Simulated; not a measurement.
# Y2MgGe2: a trial structure relaxed, part 2 of 2

Aim: relax Y2MgGe2 from this start, YAl2Si2 type (P-3m1, No. 164), and see where it ends.

DFT PBE, scalar-relativistic, plane waves, PAW. Earlier steps stand in the parts before.

### 4 The relaxation

File input.yaml:

```yaml
crystal:
  lattice:
    - [4.9333444662, 0.0, 0.0]
    - [-2.4666722331, 4.2724016333, 0.0]
    - [0.0, 0.0, 5.9499838796]
  atoms:
    - { symbol: "Y", position: [0.3333333333, 0.6666666667, 0.2717631187] }
    - { symbol: "Y", position: [0.6666666667, 0.3333333333, 0.7282368813] }
    - { symbol: Mg, position: [0.0, 0.0, 0.0] }
    - { symbol: Ge, position: [0.3333333333, 0.6666666667, 0.7702785689] }
    - { symbol: Ge, position: [0.6666666667, 0.3333333333, 0.2297214311] }
basis:
  ecutwfc: 420
kpoints:
  mp_grid: { grid: [12, 12, 6] }
hamiltonian:
  xc: pbe
scf:
  occupations: { method: gaussian, width: 0.1 }
output:
  forces: true
  stress: true
  eigenvalues: true
relax:
  adjacent_minimum: "off"
  f_tol: 0.01
  max_steps: 80
  cell: { stress_tol: 0.05 }
```

Run with:

```
dft run input.yaml --threads 1 --pin off --max-ram 2560MiB --backend cpu --events-out ev --progress --plain --runs-dir out
```

The program printed, shortened:

```text
Warning: RAYON_NUM_THREADS=1 ignored (pool sized by the plan → 1); use --threads N
[...]
Pseudopotentials: kind: paw
Pseudopotential: Y, paw, valence charge 11, recommended cutoff 420 eV (normal), Y.paw
Pseudopotential: Mg, paw, valence charge 10, recommended cutoff 420 eV (normal), Mg.paw
Pseudopotential: Ge, paw, valence charge 14, recommended cutoff 420 eV (normal), Ge.paw
Functional definition: PBE
[...]
Crystal: 5 atoms, lattice volume = 125.409 Å³
Basis set: ecut = 420 eV, 2425 PW (Γ), exchange–correlation on 72×72×80 points (8 copies of the dense FFT grid, shifted against one another)
Bands: 36, of which v1, the nominal top of the filled ones, is band 30 counted from 1 (29 counted from 0)
Symmetry: 12 space group operations
Space group: P-3m1 (ITA 164), of the structure as read, at distance tolerance 5.0e-5 Å
k-points: 100 of 864
[...]
        0.000000      -0.020160      -0.000000
        0.000000      -0.000000      -0.027042
  P = ⅓ Tr σ = -0.0225 GPa (-0.225 kbar)
--- Band table (eV; the first three rows and the last of 100) ---
[...]
--- Relaxed structure (3 steps of the walk, 3 accepted, 1 SCFs on fresh bases) ---
  F+E_penalty+E_count = -18214.11238934 eV   max|allowed force component| = 4.968e-3 eV/Å   (the final SCF, on the basis selected at the relaxed cell)
  cell:  # Å, volume = 125.6061 Å³
    - [4.942710468297361, 0.0, 0.0]
    - [-2.4713552341486804, 4.280512829096794, -8.767346789073446e-34]
    - [0.0, -1.220989423254681e-33, 5.9367649631928145]
  atoms:
    - { symbol: Y, position: [0.33333333333333337, 0.6666666666666667, 0.27161508204827006] }
    - { symbol: Y, position: [0.6666666666666667, 0.33333333333333337, 0.7283849179517301] }
    - { symbol: Mg, position: [1.1315344334299227e-35, -2.2914849127493864e-35, 2.9155095393190005e-20] }
    - { symbol: Ge, position: [0.33333333333333337, 0.6666666666666667, 0.7691786678913725] }
    - { symbol: Ge, position: [0.6666666666666667, 0.33333333333333337, 0.2308213321086277] }
```

It took 97 s on 1 thread of Arm Neoverse V1, shared host; peak memory 0.62 GiB.

Relaxation path:

| step | E - E(step 1) (eV/cell) | largest force component (eV/Å) | pressure (GPa) | volume (Å³) |
| --- | --- | --- | --- | --- |
| 1 | 0.0000 | 0.0311 | 0.06 | 125.41 |
| 2 | -0.0002 | 0.0507 | 0.05 | 125.43 |
| 3 | -0.0006 | 0.0050 | -0.02 | 125.61 |
| 4 | -0.0006 | 0.0050 | -0.02 | 125.61 |

Step 1 is the start. Step 4 repeats the geometry before it on a plane-wave basis chosen anew for that cell, so its energy need not be comparable with the rows above.

|  | before | after | change |
| --- | --- | --- | --- |
| a (Å) | 4.933 | 4.943 | +0.2 % |
| b (Å) | 4.933 | 4.943 | +0.2 % |
| c (Å) | 5.950 | 5.937 | -0.2 % |
| volume (Å³/atom) | 25.08 | 25.12 | +0.2 % |
| shortest distance (Å) | 2.859 | 2.864 | +0.2 % |
| space group (0.01 Å) | P-3m1 | P-3m1 | same |

The run keeps the 12 symmetry operations of the start, so it could not have lowered the symmetry.

### 5 Results

This closing draws on all 2 parts. Changes of volume or cell count from the first structure of part 1.

Formation energies count from the elements, computed with the same settings in runs not shown here.

```
                          quantity                                                                       value
                              cell  a = 4.943 Å, b = 4.943 Å, c = 5.937 Å, α = 90.00°, β = 90.00°, γ = 120.00°
                       space group                                                             P-3m1 (No. 164)
                            volume                                                               25.12 Å³/atom
                   gap on the mesh                                                                none (metal)
formation energy from the elements                                                              -0.602 eV/atom
```

**Reading.** The space group stayed P-3m1, and from the first guess the volume went from 23.58 to 25.12 Å³/atom. With -0.60 eV/atom it lies under the elements, which doesn't yet make it stable against other compounds of them.
